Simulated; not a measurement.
# YGe2: a trial structure relaxed, part 2 of 3

Where does YGe2 go from the start given, Cu2Sb type (P4/nmm, No. 129)?

DFT PBE, scalar-relativistic, plane waves, PAW.

## (4) Relaxing cell and atoms

Input file input.yaml:

```yaml
crystal:
  lattice:
    - [4.3858920905, 0.0, 0.0]
    - [0.0, 4.3858920905, 0.0]
    - [0.0, 0.0, 6.9295455257]
  atoms:
    - { symbol: "Y", position: [0.0, 0.5, 0.67295524] }
    - { symbol: "Y", position: [0.5, 0.0, 0.32704476] }
    - { symbol: Ge, position: [0.0, 0.0, 0.0] }
    - { symbol: Ge, position: [0.5, 0.5, 0.0] }
    - { symbol: Ge, position: [0.0, 0.5, 0.2558350188] }
    - { symbol: Ge, position: [0.5, 0.0, 0.7441649812] }
basis:
  ecutwfc: 420
kpoints:
  mp_grid: { grid: [8, 8, 6] }
hamiltonian:
  xc: pbe
scf:
  occupations: { method: gaussian, width: 0.1 }
output:
  forces: true
  stress: true
  eigenvalues: true
  write_density: true
  write_potential: true
  elf: true
  volumetric_format: npy
relax:
  adjacent_minimum: "off"
  f_tol: 0.01
  max_steps: 80
  cell: { stress_tol: 0.05 }
```

The run is started by

```bash
> dft run input.yaml --threads 1 --pin off --max-ram 2560MiB --backend cpu --events-out ev --progress --plain --runs-dir out
```

Log:

```text
Warning: RAYON_NUM_THREADS=1 ignored (pool sized by the plan → 1); use --threads N
Engine: dft, aarch64-unknown-linux-gnu
Pseudopotentials: kind: paw
Pseudopotential: Y, paw, valence charge 11, recommended cutoff 420 eV (normal), Y.paw
Pseudopotential: Ge, paw, valence charge 14, recommended cutoff 420 eV (normal), Ge.paw
Functional definition: PBE
  parameter kappa = 0.804
  parameter beta = 0.06672455060314922
  exchange = pbe_x(kappa = kappa, mu = beta*pi^2/3)
  correlation = pbe_c(beta = beta)
Crystal: 6 atoms, lattice volume = 133.297 Å³
Basis set: ecut = 420 eV, 2663 PW (Γ), exchange–correlation on 60×60×96 points (8 copies of the dense FFT grid, shifted against one another)
Bands: 47, of which v1, the nominal top of the filled ones, is band 39 counted from 1 (38 counted from 0)
Symmetry: 16 space group operations
Space group: P4/nmm (ITA 129), of the structure as read, at distance tolerance 5.1e-5 Å
k-points: 60 of 384
Non-local potential: Y, projectors of the file, l = 0: 3, l = 1: 2, l = 2: 2, l = 3: 1
Non-local potential: Ge, projectors of the file, l = 0: 2, l = 1: 2, l = 2: 3, l = 3: 1
PAW form: soft (Blöchl's): semilocal exchange-correlation on the pseudo side does not see the compensation charge
PAW one-centre angular grid: Y, 590 points (default); XC on 64 Gauss nodes
PAW one-centre angular grid: Ge, 590 points (default); XC on 64 Gauss nodes
Initial density: superposition of atomic densities (neutral atoms: chi_scale 0, normalization atom), corrected by the library's trained network
Initial wavefunctions: pseudopotential atomic-orbital guess
Functional: x = pbe(κ = 0.804, μ = 0.2195149727645171), c = pbe(β = 0.06672455060314922)
SCF iter   1: F=—  HF=-24879.211403 eV  |F-HF|=—  |Δ(HF+E_count)|=         —  Δρ=3.15e-3  dr2=2.29e-2  ethr=1.77e-3  ⟨swp⟩=5.8  Hψ=10376  notcnv=0
preconditioner: auto → Kerker (q_TF=auto, 2.495 Å⁻¹)  [metal: Δε(μ)=0.019 eV  Ē_g=20.288 eV  σ=0.100 eV  W_gap=0.11  n_scr=36 (ndim 8)  ℏωp=27.7 eV  f_vac=0.000  D(μ)=3.74/eV (n_scr^D=28)]
SCF iter   2: F=—  HF=-24879.207296 eV  |F-HF|=—  |Δ(HF+E_count)|=   4.11e-3  Δρ=2.00e-3  dr2=9.29e-3  ethr=2.94e-5  ⟨swp⟩=1.1  Hψ=3319  notcnv=0
SCF iter   3: F=—  HF=-24879.205798 eV  |F-HF|=—  |Δ(HF+E_count)|=   1.50e-3  Δρ=4.86e-4  dr2=6.19e-4  ethr=1.19e-5  ⟨swp⟩=2.0  Hψ=3309  notcnv=0
SCF iter   4: F=—  HF=-24879.205683 eV  |F-HF|=—  |Δ(HF+E_count)|=   1.15e-4  Δρ=2.41e-4  dr2=2.94e-4  ethr=7.93e-7  ⟨swp⟩=2.0  Hψ=4816  notcnv=0
SCF iter   5: F=—  HF=-24879.205637 eV  |F-HF|=—  |Δ(HF+E_count)|=   4.60e-5  Δρ=8.78e-5  dr2=2.88e-5  ethr=3.77e-7  ⟨swp⟩=2.1  Hψ=3243  notcnv=0
SCF iter   6: F=—  HF=-24879.205772 eV  |F-HF|=—  |Δ(HF+E_count)|=   1.35e-4  Δρ=4.01e-5  dr2=1.82e-6  ethr=3.69e-8  ⟨swp⟩=2.0  Hψ=4587  notcnv=0
SCF iter   7: F=—  HF=-24879.205772 eV  |F-HF|=—  |Δ(HF+E_count)|=   6.35e-7  Δρ=1.38e-5  dr2=2.39e-7  ethr=2.33e-9  ⟨swp⟩=2.0  Hψ=4937  notcnv=0
SCF iter   8: F=-24879.205772 eV  HF=-24879.205772 eV  |F-HF|=5.57e-10  |Δ(HF+E_count)|=   4.51e-8  Δρ=4.29e-6  dr2=2.70e-8  ethr=1.28e-10  ⟨swp⟩=11.4  Hψ=17184  notcnv=0
SCF 1 converged in 8 iterations: F = -24879.205772 eV  dr2 = 2.70e-8
relax step   1: F+E_penalty+E_count = -24879.20577173 eV  Δ(F+E_penalty+E_count) = +0.000e0 eV  max|allowed force component| = 2.598e-1 eV/Å  Δτ_max = 0.0000 Å  P = -0.557 GPa  Ω = 133.297 Å³  (8 SCF iters, dr2 threshold 1.00e-7 eV, accepted)
Crystal: 6 atoms, lattice volume = 129.874 Å³
Basis set: ecut = 420 eV, 2527 PW (Γ), exchange–correlation on 60×60×96 points (8 copies of the dense FFT grid, shifted against one another)
Initial density: handed on by an earlier stage of this run
Initial wavefunctions: those handed on with the density
iter 1 solved again at ethr=4.14e-4 eV; its pass at ethr=3.10e-3 eV (dr2=3.23e-1 eV) is discarded
SCF iter   1: F=—  HF=-24879.371938 eV  |F-HF|=—  |Δ(HF+E_count)|=         —  Δρ=6.42e-3  dr2=3.23e-1  ethr=4.14e-4  ⟨swp⟩=1.1  Hψ=14896  notcnv=0
preconditioner: auto → Kerker (q_TF=auto, 2.506 Å⁻¹)  [metal: Δε(μ)=0.007 eV  Ē_g=20.294 eV  σ=0.100 eV  W_gap=0.04  n_scr=36 (ndim 8)  ℏωp=28.0 eV  f_vac=0.000  D(μ)=5.96/eV (n_scr^D=46)]
SCF iter   2: F=—  HF=-24879.343659 eV  |F-HF|=—  |Δ(HF+E_count)|=   2.83e-2  Δρ=3.88e-3  dr2=1.27e-1  ethr=4.14e-4  ⟨swp⟩=1.1  Hψ=2823  notcnv=0
SCF iter   3: F=—  HF=-24879.325411 eV  |F-HF|=—  |Δ(HF+E_count)|=   1.82e-2  Δρ=1.08e-3  dr2=3.05e-3  ethr=1.63e-4  ⟨swp⟩=2.0  Hψ=3236  notcnv=0
SCF iter   4: F=—  HF=-24879.324333 eV  |F-HF|=—  |Δ(HF+E_count)|=   1.08e-3  Δρ=4.77e-4  dr2=5.02e-4  ethr=3.91e-6  ⟨swp⟩=2.0  Hψ=5163  notcnv=0
SCF iter   5: F=—  HF=-24879.324385 eV  |F-HF|=—  |Δ(HF+E_count)|=   5.25e-5  Δρ=1.15e-4  dr2=2.79e-5  ethr=6.44e-7  ⟨swp⟩=2.1  Hψ=3734  notcnv=0
SCF iter   6: F=—  HF=-24879.324381 eV  |F-HF|=—  |Δ(HF+E_count)|=   4.89e-6  Δρ=3.31e-5  dr2=2.00e-6  ethr=3.58e-8  ⟨swp⟩=2.6  Hψ=4897  notcnv=0
SCF iter   7: F=—  HF=-24879.324381 eV  |F-HF|=—  |Δ(HF+E_count)|=   3.45e-7  Δρ=1.82e-5  dr2=3.62e-7  ethr=7.69e-10  ⟨swp⟩=11.2  Hψ=22792  notcnv=0
SCF iter   8: F=-24879.324381 eV  HF=-24879.324381 eV  |F-HF|=9.85e-9  |Δ(HF+E_count)|=   3.90e-7  Δρ=6.84e-6  dr2=5.99e-8  ethr=4.64e-10  ⟨swp⟩=8.2  Hψ=17155  notcnv=0
the search or the solves at the SCF's close seem to have found levels that the self-consistency loop had missed (the run counts 1). By its estimate they hold under 1e-12 electrons; where the run keeps them, the occupations were computed again with them
SCF 2 converged in 8 iterations: F = -24879.324381 eV  dr2 = 5.99e-8
relax step   2: F+E_penalty+E_count = -24879.32438054 eV  Δ(F+E_penalty+E_count) = -1.186e-1 eV  max|allowed force component| = 3.448e-1 eV/Å  Δτ_max = 0.0715 Å  P = +0.965 GPa  Ω = 129.874 Å³  energy of the carried Pulay correction = +4.526e-4 eV  (8 SCF iters, dr2 threshold 6.00e-7 eV, accepted)
Crystal: 6 atoms, lattice volume = 131.855 Å³
Basis set: ecut = 420 eV, 2541 PW (Γ), exchange–correlation on 60×60×96 points (8 copies of the dense FFT grid, shifted against one another)
iter 1 solved again at ethr=1.08e-4 eV; its pass at ethr=3.10e-3 eV (dr2=8.43e-2 eV) is discarded
SCF iter   1: F=—  HF=-24879.641108 eV  |F-HF|=—  |Δ(HF+E_count)|=         —  Δρ=7.95e-3  dr2=8.46e-2  ethr=1.08e-4  ⟨swp⟩=1.1  Hψ=15584  notcnv=0
preconditioner: auto → Kerker (q_TF=auto, 2.500 Å⁻¹)  [metal: Δε(μ)=0.007 eV  Ē_g=20.345 eV  σ=0.100 eV  W_gap=0.04  n_scr=36 (ndim 8)  ℏωp=27.8 eV  f_vac=0.000  D(μ)=6.73/eV (n_scr^D=58)]
SCF iter   2: F=—  HF=-24879.633090 eV  |F-HF|=—  |Δ(HF+E_count)|=   8.02e-3  Δρ=4.78e-3  dr2=3.37e-2  ethr=1.08e-4  ⟨swp⟩=1.0  Hψ=2820  notcnv=0
SCF iter   3: F=—  HF=-24879.628631 eV  |F-HF|=—  |Δ(HF+E_count)|=   4.46e-3  Δρ=6.16e-4  dr2=7.43e-4  ethr=4.32e-5  ⟨swp⟩=2.0  Hψ=4458  notcnv=0
SCF iter   4: F=—  HF=-24879.628651 eV  |F-HF|=—  |Δ(HF+E_count)|=   2.02e-5  Δρ=2.94e-4  dr2=1.80e-4  ethr=9.53e-7  ⟨swp⟩=2.0  Hψ=4444  notcnv=0
SCF iter   5: F=—  HF=-24879.628638 eV  |F-HF|=—  |Δ(HF+E_count)|=   1.37e-5  Δρ=9.99e-5  dr2=3.76e-5  ethr=2.31e-7  ⟨swp⟩=2.0  Hψ=4439  notcnv=0
SCF iter   6: F=—  HF=-24879.628635 eV  |F-HF|=—  |Δ(HF+E_count)|=   2.31e-6  Δρ=3.16e-5  dr2=2.40e-6  ethr=4.83e-8  ⟨swp⟩=2.4  Hψ=3707  notcnv=0
SCF iter   7: F=-24879.628635 eV  HF=-24879.628635 eV  |F-HF|=1.57e-7  |Δ(HF+E_count)|=   3.93e-8  Δρ=7.95e-6  dr2=1.05e-7  ethr=7.69e-10  ⟨swp⟩=10.3  Hψ=19681  notcnv=0
the search or the solves at the SCF's close seem to have found levels that the self-consistency loop had missed (the run counts 2). By its estimate they hold under 1e-12 electrons; where the run keeps them, the occupations were computed again with them
SCF 3 converged in 7 iterations: F = -24879.628635 eV  dr2 = 1.05e-7
relax step   3: F+E_penalty+E_count = -24879.62863530 eV  Δ(F+E_penalty+E_count) = -3.043e-1 eV  max|allowed force component| = 2.949e-1 eV/Å  Δτ_max = 0.1561 Å  P = -0.160 GPa  Ω = 131.855 Å³  energy of the carried Pulay correction = +1.892e-4 eV  (7 SCF iters, dr2 threshold 6.00e-7 eV, accepted)
[... from here on, the SCF cycles and remarks between the steps are left out ...]
relax step   4: F+E_penalty+E_count = -24879.86446675 eV  Δ(F+E_penalty+E_count) = -2.358e-1 eV  max|allowed force component| = 6.638e-2 eV/Å  Δτ_max = 0.1347 Å  P = +0.292 GPa  Ω = 130.749 Å³  energy of the carried Pulay correction = +3.358e-4 eV  (8 SCF iters, dr2 threshold 6.00e-7 eV, accepted)
relax step   5: F+E_penalty+E_count = -24879.53403984 eV  Δ(F+E_penalty+E_count) = +3.304e-1 eV  max|allowed force component| = 1.035e0 eV/Å  Δτ_max = 0.1962 Å  P = -3.377 GPa  Ω = 140.185 Å³  energy of the carried Pulay correction = -8.764e-4 eV  (9 SCF iters, dr2 threshold 6.00e-7 eV, rejected (line search))
relax step   6: F+E_penalty+E_count = -24879.86996713 eV  Δ(F+E_penalty+E_count) = -5.500e-3 eV  max|allowed force component| = 1.298e-1 eV/Å  Δτ_max = 0.0509 Å  P = +0.153 GPa  Ω = 131.281 Å³  energy of the carried Pulay correction = +2.651e-4 eV  (12 SCF iters, accepted)
relax step   7: F+E_penalty+E_count = -24879.87692391 eV  Δ(F+E_penalty+E_count) = -6.957e-3 eV  max|allowed force component| = 6.778e-2 eV/Å  Δτ_max = 0.0232 Å  P = -0.157 GPa  Ω = 131.692 Å³  energy of the carried Pulay correction = +2.108e-4 eV  (6 SCF iters, dr2 threshold 6.00e-7 eV, accepted)
relax step   8: F+E_penalty+E_count = -24879.87747813 eV  Δ(F+E_penalty+E_count) = -5.542e-4 eV  max|allowed force component| = 2.736e-2 eV/Å  Δτ_max = 0.0145 Å  P = -0.098 GPa  Ω = 131.678 Å³  energy of the carried Pulay correction = +2.126e-4 eV  (6 SCF iters, dr2 threshold 2.87e-7 eV, accepted)
relax step   9: F+E_penalty+E_count = -24879.87799382 eV  Δ(F+E_penalty+E_count) = -5.157e-4 eV  max|allowed force component| = 4.237e-3 eV/Å  Δτ_max = 0.0062 Å  P = +0.027 GPa  Ω = 131.383 Å³  energy of the carried Pulay correction = +2.516e-4 eV  (5 SCF iters, dr2 threshold 2.15e-7 eV, accepted)
relax step  10: F+E_penalty+E_count = -24879.87799839 eV  Δ(F+E_penalty+E_count) = -4.577e-6 eV  max|allowed force component| = 4.609e-5 eV/Å  Δτ_max = 0.0006 Å  P = +0.000 GPa  Ω = 131.438 Å³  energy of the carried Pulay correction = +2.443e-4 eV  (6 SCF iters, dr2 threshold 8.08e-9 eV, accepted)
relax step  11: F+E_penalty+E_count = -24879.88710963 eV  Δ(F+E_penalty+E_count) = -9.111e-3 eV  max|allowed force component| = 3.609e-4 eV/Å  Δτ_max = 0.0000 Å  P = +0.154 GPa  Ω = 131.438 Å³  stress off target by 4.22e-1 GPa  SCF on the basis re-selected at this cell (its energy is not comparable with the rows above)  (9 SCF iters)
relax step  12: F+E_penalty+E_count = -24879.88764606 eV  Δ(F+E_penalty+E_count) = -5.364e-4 eV  max|allowed force component| = 1.754e-3 eV/Å  Δτ_max = 0.0010 Å  P = +0.012 GPa  Ω = 131.783 Å³  energy of the carried Pulay correction = -4.158e-5 eV  (5 SCF iters, dr2 threshold 4.46e-7 eV, accepted)
iter 1 solved again at ethr=2.03e-8 eV; its pass at ethr=3.10e-3 eV (dr2=1.58e-5 eV) is discarded
SCF iter   1: F=—  HF=-24879.887477 eV  |F-HF|=—  |Δ(HF+E_count)|=         —  Δρ=1.49e-4  dr2=7.47e-7  ethr=2.03e-8  ⟨swp⟩=3.3  Hψ=18450  notcnv=0
preconditioner: auto → Kerker (q_TF=auto, 2.500 Å⁻¹)  [metal: Δε(μ)=0.006 eV  Ē_g=20.387 eV  σ=0.100 eV  W_gap=0.03  n_scr=38 (ndim 8)  ℏωp=27.8 eV  f_vac=0.000  D(μ)=2.99/eV (n_scr^D=16)]
SCF iter   2: F=—  HF=-24879.887648 eV  |F-HF|=—  |Δ(HF+E_count)|=   1.71e-4  Δρ=7.57e-5  dr2=2.18e-7  ethr=9.57e-10  ⟨swp⟩=1.9  Hψ=3267  notcnv=0
SCF iter   3: F=—  HF=-24879.887690 eV  |F-HF|=—  |Δ(HF+E_count)|=   4.25e-5  Δρ=2.09e-6  dr2=1.45e-8  ethr=2.80e-10  ⟨swp⟩=1.9  Hψ=2956  notcnv=0
SCF iter   4: F=—  HF=-24879.887690 eV  |F-HF|=—  |Δ(HF+E_count)|=   1.22e-8  Δρ=1.69e-6  dr2=7.80e-9  ethr=1.85e-11  ⟨swp⟩=2.0  Hψ=4040  notcnv=0
SCF iter   5: F=—  HF=-24879.887690 eV  |F-HF|=—  |Δ(HF+E_count)|=   5.83e-9  Δρ=9.47e-7  dr2=1.26e-9  ethr=1.00e-11  ⟨swp⟩=2.0  Hψ=3033  notcnv=0
SCF iter   6: F=—  HF=-24879.887690 eV  |F-HF|=—  |Δ(HF+E_count)|=   2.99e-9  Δρ=3.18e-7  dr2=9.82e-11  ethr=1.62e-12  ⟨swp⟩=2.0  Hψ=3166  notcnv=0
SCF iter   7: F=-24879.887690 eV  HF=-24879.887690 eV  |F-HF|=2.18e-11  |Δ(HF+E_count)|=  1.64e-10  Δρ=6.70e-8  dr2=4.93e-12  ethr=1.00e-12  ⟨swp⟩=5.1  Hψ=11100  notcnv=0
SCF 13 converged in 7 iterations: F = -24879.887690 eV  dr2 = 4.93e-12
relax step  13: F+E_penalty+E_count = -24879.88769046 eV  Δ(F+E_penalty+E_count) = -4.440e-5 eV  max|allowed force component| = 1.658e-3 eV/Å  Δτ_max = 0.0000 Å  P = +0.012 GPa  Ω = 131.783 Å³  stress off target by 4.81e-2 GPa  SCF on the basis re-selected at this cell (its energy is not comparable with the rows above)  (7 SCF iters)
basis re-selected at this cell: Δ(F+E_penalty+E_count) = -4.440e-5 eV, ΔP = +0.000 GPa vs the last step (what re-selecting the basis moved, of the pressure what is left beyond the Pulay correction that the steps carried, after the strain that the cell walked since its last selection, with what the two solves' SCF thresholds leave and, on support functions, any second-order correction that the steps lacked; it is no measure of the basis error at this ecutwfc). This SCF's stress stands 4.81e-2 GPa from its target on what of the cell is left free (relax.cell.stress_tol is 5.00e-2 GPa) and its largest allowed force component is 1.66e-3 eV/Å (relax.f_tol is 1.00e-2 eV/Å): within both
SCF converged after 7 iterations
Free energy (F): -24879.887690 eV
Harris-Foulkes:  -24879.887690 eV  (|F-HF|=2.18e-11)
Internal energy: -24879.872742 eV  (E = F + TS)
E sigma→0 (E₀):  -24879.880216 eV
Entropy (-TS):   -0.014949 eV (-2.491 meV/atom)
Fermi energy:    10.696717 eV
--- Per-component energies (eV) ---
  E_band       = -656.841691
  E_kinetic    = 1056.282193
  E_local      = -10340.625394  (includes V_loc(G=0)·N_el)
  E_nonlocal   = 1764.838649
  E_hartree    = 4432.121451
  E_xc         = -651.226634
  E_vxc        = -659.453294  (∫ρ·V_xc dr)
  E_paw        = -13721.367561  (= ΣΔE_a)
  E_vpaw       = -1342.127842  (= ΣTr[D̂ρ^β])
  E_aug_tail   = 0.001140  (compensation charges beyond the density's cutoff)
  E_ewald      = -7419.896587
  E_smearing   = -0.014949  (= −TS)
  E_closure    = 0.000000  (closes the sum)
  Σ components = -24879.887690   (vs F -24879.887690, Δ=0.00e0)
--- Forces (eV/Å), atoms counted from 1 ---
  atom   1  Y      0.00000000     0.00000000     0.00165771
  atom   2  Y     -0.00000000     0.00000000    -0.00165771
  atom   3  Ge     0.00000000     0.00000000     0.00000000
  atom   4  Ge    -0.00000000     0.00000000    -0.00000000
  atom   5  Ge    -0.00000000     0.00000000    -0.00116668
  atom   6  Ge    -0.00000000     0.00000000     0.00116668
  max |Σ_I F_I| component: 4.34e-19 eV/Å
--- Stress (GPa, compression-positive) ---
       -0.005970      -0.000000       0.000000
       -0.000000      -0.005970       0.000000
        0.000000       0.000000       0.048108
  P = ⅓ Tr σ = 0.0121 GPa (0.121 kbar)
--- Band table (eV; the first three rows and the last of 60) ---
  k-point 0: bands = ["-31.3891", "-31.3810", "-13.9183", "-13.8694", "-13.8370", "-13.8289", "-13.8289", "-13.7882", "-13.7882", "-13.7821", "-13.7689", "-13.7339", "-13.1904", "-13.1875", "-13.1548", "-13.1548", "-13.1513", "-13.1513", "-13.1425", "-13.1414", "-13.1182", "-13.1176", "-11.5304", "-11.4391", "-11.4138", "-11.4138", "-11.3796", "-11.3796", "-0.5690", "2.1666", "2.7570", "6.0698", "7.9170", "8.5099", "8.5099", "9.6265", "10.3468", "11.2173", "11.4051", "11.4051", "11.6471", "11.6471", "12.8723", "13.2880", "13.7973", "14.2639", "14.2639"]
  k-point 1: bands = ["-31.3890", "-31.3810", "-13.9183", "-13.8695", "-13.8370", "-13.8289", "-13.8289", "-13.7882", "-13.7882", "-13.7821", "-13.7689", "-13.7339", "-13.1903", "-13.1876", "-13.1547", "-13.1547", "-13.1515", "-13.1515", "-13.1425", "-13.1413", "-13.1183", "-13.1175", "-11.5280", "-11.4415", "-11.4133", "-11.4133", "-11.3802", "-11.3802", "-0.5405", "1.9566", "2.9527", "6.0731", "7.8187", "8.5003", "8.5003", "9.8293", "10.1843", "11.3168", "11.3168", "11.4826", "11.8480", "11.8480", "12.8809", "13.2978", "13.7837", "13.9619", "13.9619"]
  k-point 2: bands = ["-31.3890", "-31.3811", "-13.9183", "-13.8696", "-13.8370", "-13.8288", "-13.8288", "-13.7882", "-13.7882", "-13.7821", "-13.7689", "-13.7339", "-13.1902", "-13.1879", "-13.1544", "-13.1544", "-13.1518", "-13.1518", "-13.1425", "-13.1413", "-13.1185", "-13.1173", "-11.5227", "-11.4468", "-11.4122", "-11.4122", "-11.3812", "-11.3812", "-0.4788", "1.6743", "3.2033", "6.0797", "7.6444", "8.4816", "8.4816", "9.9726", "10.3239", "11.2341", "11.2341", "11.9466", "12.2550", "12.2550", "12.5294", "13.3193", "13.4089", "13.4089", "13.7549"]
  k-point 59: bands = ["-31.3759", "-31.3759", "-13.8679", "-13.8679", "-13.8359", "-13.8359", "-13.8185", "-13.8185", "-13.7838", "-13.7838", "-13.7642", "-13.7642", "-13.1878", "-13.1878", "-13.1569", "-13.1569", "-13.1529", "-13.1529", "-13.1398", "-13.1398", "-13.1097", "-13.1097", "-11.5159", "-11.5159", "-11.4678", "-11.4678", "-11.4568", "-11.4568", "2.7602", "2.7602", "2.8719", "2.8719", "6.3526", "6.3526", "8.1537", "8.1537", "9.7974", "9.7974", "10.9006", "10.9006", "11.5554", "11.5554", "14.4596", "14.4596", "14.8503", "14.8503", "14.9197"]
--- Relaxed structure (11 steps of the walk, 10 accepted, 2 SCFs on fresh bases) ---
  F+E_penalty+E_count = -24879.88769046 eV   max|allowed force component| = 1.658e-3 eV/Å   (the final SCF, on the basis selected at the relaxed cell)
  cell:  # Å, volume = 131.7834 Å³
    - [4.084570495480609, 4.1339468719295103e-35, 0.0]
    - [-2.8937628103506576e-34, 4.084570495480609, 0.0]
    - [0.0, 0.0, 7.898925850723959]
  atoms:
    - { symbol: Y, position: [-1.8925585197560496e-35, 0.49999999999999994, 0.685131702877494] }
    - { symbol: Y, position: [0.49999999999999994, -3.073263457307786e-36, 0.314868297122506] }
    - { symbol: Ge, position: [1.1949991861903757e-35, -3.416325424635166e-36, 1.0430719383298294e-19] }
    - { symbol: Ge, position: [0.49999999999999994, 0.49999999999999994, 1.0430719383298282e-19] }
    - { symbol: Ge, position: [3.030380711391869e-36, 0.49999999999999994, 0.31158058715831916] }
    - { symbol: Ge, position: [0.49999999999999994, 6.18940966053149e-36, 0.6884194128416808] }
```

It took 5.6 min on 1 thread of Arm Neoverse V2, shared host; peak memory 0.58 GiB.

Relaxation path:

```csv
step,energy from step 1 (eV/cell),largest force component (eV/Å),pressure (GPa),volume (Å³)
1,0.0000,0.2598,-0.56,133.30
2,-0.1186,0.3448,0.96,129.87
3,-0.4229,0.2949,-0.16,131.86
4,-0.6587,0.0664,0.29,130.75
5,-0.3283,1.0347,-3.38,140.19
6,-0.6642,0.1298,0.15,131.28
7,-0.6712,0.0678,-0.16,131.69
8,-0.6717,0.0274,-0.10,131.68
9,-0.6722,0.0042,0.03,131.38
10,-0.6722,0.0000,0.00,131.44
11,-0.6813,0.0004,0.15,131.44
12,-0.6819,0.0018,0.01,131.78
13,-0.6819,0.0017,0.01,131.78
```

Step 1 is the start. Steps 11, 13 each repeat the geometry before them on a plane-wave basis chosen anew, so the energy can jump there without any move. Step 5 was tried and not accepted.

|  | before | after | change |
| --- | --- | --- | --- |
| a (Å) | 4.386 | 4.085 | -6.9 % |
| b (Å) | 4.386 | 4.085 | -6.9 % |
| c (Å) | 6.930 | 7.899 | +14.0 % |
| volume (Å³/atom) | 22.22 | 21.96 | -1.1 % |
| shortest distance (Å) | 2.820 | 2.888 | +2.4 % |
| space group (0.01 Å) | P4/nmm | P4/nmm | same |

The run keeps the 16 symmetry operations of the start, so it could not have lowered the symmetry.

Density in a lattice plane of the grid's cell (edges 4.08 and 7.90 Å, at 0.000 of the third edge), which holds Y and Ge.

Values in e/Å³, 12 rows by 6 columns:
```
 1.80  0.45  0.12  0.07  0.12  0.45
 0.20  0.17  0.18  0.22  0.18  0.17
 0.10  0.18  0.64  4.70  0.64  0.18
 0.12  0.20  1.13 35.57  1.13  0.20
 0.07  0.12  0.34  0.75  0.34  0.12
 0.05  0.07  0.13  0.16  0.13  0.07
 0.07  0.08  0.42  1.40  0.42  0.08
 0.12  0.14  1.94  3.43  1.94  0.14
 0.10  0.12  1.06  3.17  1.06  0.12
 0.20  0.15  0.15  0.28  0.15  0.15
 1.80  0.47  0.14  0.09  0.14  0.47
56.47  1.61  0.17  0.13  0.17  1.61
```
Columns run along the first of these edges and rows up along the second, over one cell in 6 and 12 even steps from the bottom left corner. Atoms in the plane (fractional): Y at (0.50, 0.31), Ge at (0.00, 0.00), Ge at (0.50, 0.69).

ELF in the same plane.

Ten even steps from '0' (0.00) to '9' (0.86):
```
014431013441
444421112444
655333333355
444554445544
346642124664
346630003664
246641014664
236754345763
234666566643
222322222322
221013431012
210169996101
210499799401
311498589411
321289998212
431026862013
665211111256
445532123554
014542224541
303442124430
```
Columns run along the first of these edges and rows up along the second, over one cell in 12 and 20 even steps from the bottom left corner. Atoms in the plane (fractional): Y at (0.50, 0.31), Ge at (0.00, 0.00), Ge at (0.50, 0.69).

Both are smooth fields of the valence electrons: close to the nuclei they are not physical.

Outside the cores ELF peaks at 0.64 beside Ge, off the lines to its neighbours, 1.3 Å from Ge; 0.52 on the Ge–Y line, 1.3 Å from Ge; 0.48 on the Ge–Ge line, 1.2 Å from Ge.

(Part 2 of 3 ends here.)
